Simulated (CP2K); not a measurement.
**GeSiH6O (SMILES [SiH3][O][GeH3]): BLYP-D3(BJ)/DZVP-MOLOPT-SR-GTH (core potential)**

What is the energy change on altering one bond length of GeSiH6O at BLYP-D3(BJ)/DZVP-MOLOPT-SR-GTH (core potential)? 

Program for the calculation: CP2K 2026.2.

1 further run of the same task is left out (set aside as unsound or not needed).

### Step 1. The structure to begin with

GeSiH6O has 9 atoms, charge 0, and is taken as a singlet. SMILES: `[SiH3][O][GeH3]`. Geometry: relaxed at PBE0-D4/def2-TZVP.

Bond lengths: Si1–O2 1.633 Å, O2–Ge3 1.776 Å, Si1–H4 1.490 Å, Si1–H5 1.484 Å, Si1–H6 1.490 Å, Ge3–H7 1.532 Å, Ge3–H8 1.538 Å, Ge3–H9 1.538 Å. Some angles: Si1–O2–Ge3 134.7°, O2–Si1–H4 111.0°, O2–Si1–H5 108.2°, O2–Si1–H6 111.0°, O2–Ge3–H7 105.5°, O2–Ge3–H8 108.4°, O2–Ge3–H9 108.4°, H4–Si1–H5 109.4°, H4–Si1–H6 107.8°, H5–Si1–H6 109.4°.

### Step 2. The energy at BLYP-D3(BJ)/DZVP-MOLOPT-SR-GTH (core potential)

File molecule.inp:

```
&GLOBAL
   PROJECT molecule
   RUN_TYPE ENERGY
   PRINT_LEVEL MEDIUM
&END GLOBAL

&FORCE_EVAL
   METHOD QUICKSTEP
   &DFT
      BASIS_SET_FILE_NAME BASIS_MOLOPT
      POTENTIAL_FILE_NAME GTH_POTENTIALS
      &QS
         METHOD GPW
         EPS_DEFAULT 1.0E-10
      &END QS
      &MGRID
         CUTOFF 400
         REL_CUTOFF 50
         NGRIDS 4
      &END MGRID
      &POISSON
         PERIODIC NONE
         POISSON_SOLVER MULTIPOLE
      &END POISSON
      &SCF
         SCF_GUESS ATOMIC
         EPS_SCF 1.0E-06
         MAX_SCF 50
         &OT
            MINIMIZER DIIS
            PRECONDITIONER FULL_ALL
         &END OT
         &OUTER_SCF
            EPS_SCF 1.0E-06
            MAX_SCF 10
         &END OUTER_SCF
      &END SCF
      &XC
         &XC_FUNCTIONAL BLYP
         &END XC_FUNCTIONAL
         &VDW_POTENTIAL
            POTENTIAL_TYPE PAIR_POTENTIAL
            &PAIR_POTENTIAL
               TYPE DFTD3(BJ)
               PARAMETER_FILE_NAME dftd3.dat
               REFERENCE_FUNCTIONAL BLYP
               R_CUTOFF 15
            &END PAIR_POTENTIAL
         &END VDW_POTENTIAL
      &END XC
      &PRINT
         &MOMENTS
            PERIODIC F
            REFERENCE COM
            MAX_MOMENT 1
         &END MOMENTS
         &MO_CUBES
            NLUMO 1
            NHOMO -1
            WRITE_CUBE F
         &END MO_CUBES
         &HIRSHFELD OFF
         &END HIRSHFELD
      &END PRINT
   &END DFT
   &SUBSYS
      &CELL
         ABC 11 11.2 11.2
         PERIODIC NONE
      &END CELL
      &COORD
         UNIT bohr
         Si    -1.2974860     1.9522761    -1.7411937
         O      1.1200407     0.3815357    -0.6413730
         Ge     1.5303002    -1.9832676     1.7039660
         H     -3.2078101     0.2139170    -2.8619902
         H     -0.3700084     3.7129339    -3.7165244
         H     -2.5617127     3.4219161     0.3010334
         H      4.3667791    -2.5617127     1.7328789
         H     -0.0355269    -4.3095204     0.9418395
         H      0.6222868    -0.9153833     4.2494271
      &END COORD
      &TOPOLOGY
         &CENTER_COORDINATES
         &END CENTER_COORDINATES
      &END TOPOLOGY
      &KIND Si
         BASIS_SET DZVP-MOLOPT-SR-GTH-q4
         POTENTIAL GTH-BLYP-q4
      &END KIND
      &KIND O
         BASIS_SET DZVP-MOLOPT-SR-GTH-q6
         POTENTIAL GTH-BLYP-q6
      &END KIND
      &KIND Ge
         BASIS_SET DZVP-MOLOPT-SR-GTH-q4
         POTENTIAL GTH-BLYP-q4
      &END KIND
      &KIND H
         BASIS_SET DZVP-MOLOPT-SR-GTH-q1
         POTENTIAL GTH-BLYP-q1
      &END KIND
   &END SUBSYS
&END FORCE_EVAL
```

Launch:

```console
$ OMP_NUM_THREADS=1 cp2k.psmp -i molecule.inp > molecule.out 2>&1
```

The log of the run:

```text
CP2K| version string:                                       CP2K version 2026.2
[...]
 GLOBAL| Method name                                                        CP2K
[...]
 GLOBAL| Run type                                                         ENERGY
[...]
 DFT| Spin restricted Kohn-Sham (RKS) calculation                            RKS
 DFT| Multiplicity                                                             1
[...]
 DFT| Charge                                                                   0
[...]
 FUNCTIONAL| BECKE88:
 FUNCTIONAL| LYP:
[...]
 QS| Method:                                                                 GPW
[...]
 QS| Density cutoff [a.u.]:                                                200.0
[...]
 QS| Relative density cutoff [a.u.]:                                        25.0
[...]
                             - Atoms:                                          9
[...]
                             - Spherical basis functions:                     69
[...]
 Number of electrons:                                                         20
[...]
     1 OT DIIS     0.15E+00    6.3     0.25674619       -25.3170084272 -2.53E+01
[...]
    38 OT DIIS     0.15E+00    4.3     0.00000096       -27.3766491765 -9.03E-11
  *** SCF run converged in    38 steps ***
[...]
  Overlap energy of the core charge distribution:               0.00000206425960
  Self energy of the core charge distribution:                -68.79886867861346
  Core Hamiltonian energy:                                     19.27074948668244
  Hartree energy:                                              30.16478761603926
  Exchange-correlation energy:                                 -8.00048073646387
  Dispersion energy:                                           -0.01283892840145
  Total energy:                                               -27.37664917649746
[...]
                     Mulliken Population Analysis
 #  Atom  Element  Kind  Atomic population                           Net charge
       1     Si       1          3.894760                              0.105240
       2     O        2          6.638160                             -0.638160
       3     Ge       3          3.722620                              0.277380
       4     H        4          0.970287                              0.029713
       5     H        4          0.965800                              0.034200
       6     H        4          0.970380                              0.029620
       7     H        4          0.943629                              0.056371
       8     H        4          0.947188                              0.052812
       9     H        4          0.947176                              0.052824
 # Total charge                             20.000000                  0.000000
[...]
  Dipole moment [Debye]
    X=  0.3742545E-01 Y= -0.1152812E+01 Z=  0.1179171E+01  Total=      1.6494904
[...]
 HOMO - LUMO gap [eV] :    6.060354
 ENERGY| Total FORCE_EVAL ( QS ) energy [hartree]            -27.376649176497462
[...]
```

Wall time 5 min (1 thread of Intel Xeon at 2.70GHz, shared host); peak memory 1.1 GiB.

### Step 3. The distorted shape at the same level

File run.inp:

```
&GLOBAL
  PROJECT run
  RUN_TYPE ENERGY
  PRINT_LEVEL MEDIUM
&END GLOBAL

&FORCE_EVAL
  METHOD QS
  &DFT
    BASIS_SET_FILE_NAME BASIS_MOLOPT
    POTENTIAL_FILE_NAME GTH_POTENTIALS
    CHARGE 0
    MULTIPLICITY 1
    &QS
      METHOD GPW
      EPS_DEFAULT 1.0E-10
    &END QS
    &MGRID
      CUTOFF 400
      REL_CUTOFF 50
      NGRIDS 4
    &END MGRID
    ! cluster boundary conditions
    &POISSON
      PERIODIC NONE
      POISSON_SOLVER MULTIPOLE
    &END POISSON
    ! SCF settings
    &SCF
      SCF_GUESS ATOMIC
      EPS_SCF 1.0E-06
      MAX_SCF 40
      &OT ON
        MINIMIZER CG
        PRECONDITIONER FULL_SINGLE_INVERSE
      &END OT
      &OUTER_SCF
        EPS_SCF 1.0E-06
        MAX_SCF 10
      &END OUTER_SCF
    &END SCF
    ! functional
    &XC
      &XC_FUNCTIONAL BLYP
      &END XC_FUNCTIONAL
      &VDW_POTENTIAL
        POTENTIAL_TYPE PAIR_POTENTIAL
        &PAIR_POTENTIAL
          TYPE DFTD3(BJ)
          PARAMETER_FILE_NAME dftd3.dat
          REFERENCE_FUNCTIONAL BLYP
          R_CUTOFF 15
        &END PAIR_POTENTIAL
      &END VDW_POTENTIAL
    &END XC
    ! extra output
    &PRINT
      &MOMENTS
        PERIODIC F
        REFERENCE COM
        MAX_MOMENT 1
      &END MOMENTS
      &MO_CUBES
        NLUMO 5
        NHOMO -1
        WRITE_CUBE F
      &END MO_CUBES
      &HIRSHFELD OFF
      &END HIRSHFELD
    &END PRINT
  &END DFT
  &SUBSYS
    ! vacuum box
    &CELL
      ABC [angstrom] 11.2 11.4 11.3
      PERIODIC NONE
    &END CELL
    &COORD
      UNIT bohr
      Si    -1.6601338     2.1879003    -1.9061762
      O      1.1200407     0.3815357    -0.6413730
      Ge     1.5303002    -1.9832676     1.7039660
      H     -3.5704580     0.4495413    -3.0269728
      H     -0.7326563     3.9485582    -3.8815069
      H     -2.9243606     3.6575403     0.1360508
      H      4.3667791    -2.5617127     1.7328789
      H     -0.0355269    -4.3095204     0.9418395
      H      0.6222868    -0.9153833     4.2494271
    &END COORD
    &TOPOLOGY
      &CENTER_COORDINATES
      &END CENTER_COORDINATES
    &END TOPOLOGY
    &KIND Si
      BASIS_SET DZVP-MOLOPT-SR-GTH-q4
      POTENTIAL GTH-BLYP-q4
    &END KIND
    &KIND O
      BASIS_SET DZVP-MOLOPT-SR-GTH-q6
      POTENTIAL GTH-BLYP-q6
    &END KIND
    &KIND Ge
      BASIS_SET DZVP-MOLOPT-SR-GTH-q4
      POTENTIAL GTH-BLYP-q4
    &END KIND
    &KIND H
      BASIS_SET DZVP-MOLOPT-SR-GTH-q1
      POTENTIAL GTH-BLYP-q1
    &END KIND
  &END SUBSYS
&END FORCE_EVAL
```

Launch:

```console
$ OMP_NUM_THREADS=1 cp2k.psmp -i run.inp > run.out 2>&1
```

The log of the run, cut to the lines that bear on the results:

```text
CP2K| version string:                                       CP2K version 2026.2
[...]
 GLOBAL| Method name                                                        CP2K
[...]
 GLOBAL| Run type                                                         ENERGY
[...]
 DFT| Spin restricted Kohn-Sham (RKS) calculation                            RKS
 DFT| Multiplicity                                                             1
[...]
 DFT| Charge                                                                   0
[...]
 FUNCTIONAL| BECKE88:
 FUNCTIONAL| LYP:
[...]
 QS| Method:                                                                 GPW
[...]
 QS| Density cutoff [a.u.]:                                                200.0
[...]
 QS| Relative density cutoff [a.u.]:                                        25.0
[...]
                             - Atoms:                                          9
[...]
                             - Spherical basis functions:                     69
[...]
 Number of electrons:                                                         20
[...]
     1 OT CG       0.80E-01    4.1     0.18690850       -25.4242344340 -2.54E+01
[...]
    36 OT CG       0.16E+00    5.0     0.00000098       -27.3568776730 -8.01E-11
  *** SCF run converged in    36 steps ***
[...]
  Overlap energy of the core charge distribution:               0.00000205770515
  Self energy of the core charge distribution:                -68.79886867861346
  Core Hamiltonian energy:                                     18.97329082895989
  Hartree energy:                                              30.40294958715687
  Exchange-correlation energy:                                 -7.92200646222544
  Dispersion energy:                                           -0.01224500599263
  Total energy:                                               -27.35687767300962
[...]
                     Mulliken Population Analysis
 #  Atom  Element  Kind  Atomic population                           Net charge
       1     Si       1          3.809987                              0.190013
       2     O        2          6.709216                             -0.709216
       3     Ge       3          3.741380                              0.258620
[...]
  Dipole moment [Debye]
    X= -0.7956894E+00 Y= -0.3833153E+00 Z=  0.5669783E+00  Total=      1.0495317
[...]
 HOMO - LUMO gap [eV] :    5.089802
 ENERGY| Total FORCE_EVAL ( QS ) energy [hartree]            -27.356877673009620
[...]
```

Wall time 5.3 min (1 thread of Intel Xeon at 2.70GHz, shared host); peak memory 1.1 GiB.

### Step 4. What came out

Level: BLYP-D3(BJ)/DZVP-MOLOPT-SR-GTH (core potential).

| quantity | value |
| --- | --- |
| first shape: total energy | -27.37665 Eh |
| first shape: dipole moment | 1.65 D |
| first shape: HOMO energy | -6.67 eV |
| first shape: LUMO energy | -0.61 eV |
| first shape: HOMO–LUMO gap | 6.06 eV |
| first shape: dispersion energy | -33.71 kJ/mol |
| distorted shape: total energy | -27.35688 Eh |
| distorted shape: dipole moment | 1.05 D |
| distorted shape: HOMO energy | -6.20 eV |
| distorted shape: LUMO energy | -1.11 eV |
| distorted shape: HOMO–LUMO gap | 5.09 eV |
| distorted shape: dispersion energy | -32.15 kJ/mol |
| energy change with the Si1–O2 bond stretched from 1.633 to 1.878 Å | 0.538 eV |

**Reading.** With the Si1–O2 bond stretched from 1.633 to 1.878 Å the energy rises by 0.54 eV (51.9 kJ/mol). The first shape isn't relaxed at this level, so the change isn't measured from a minimum.
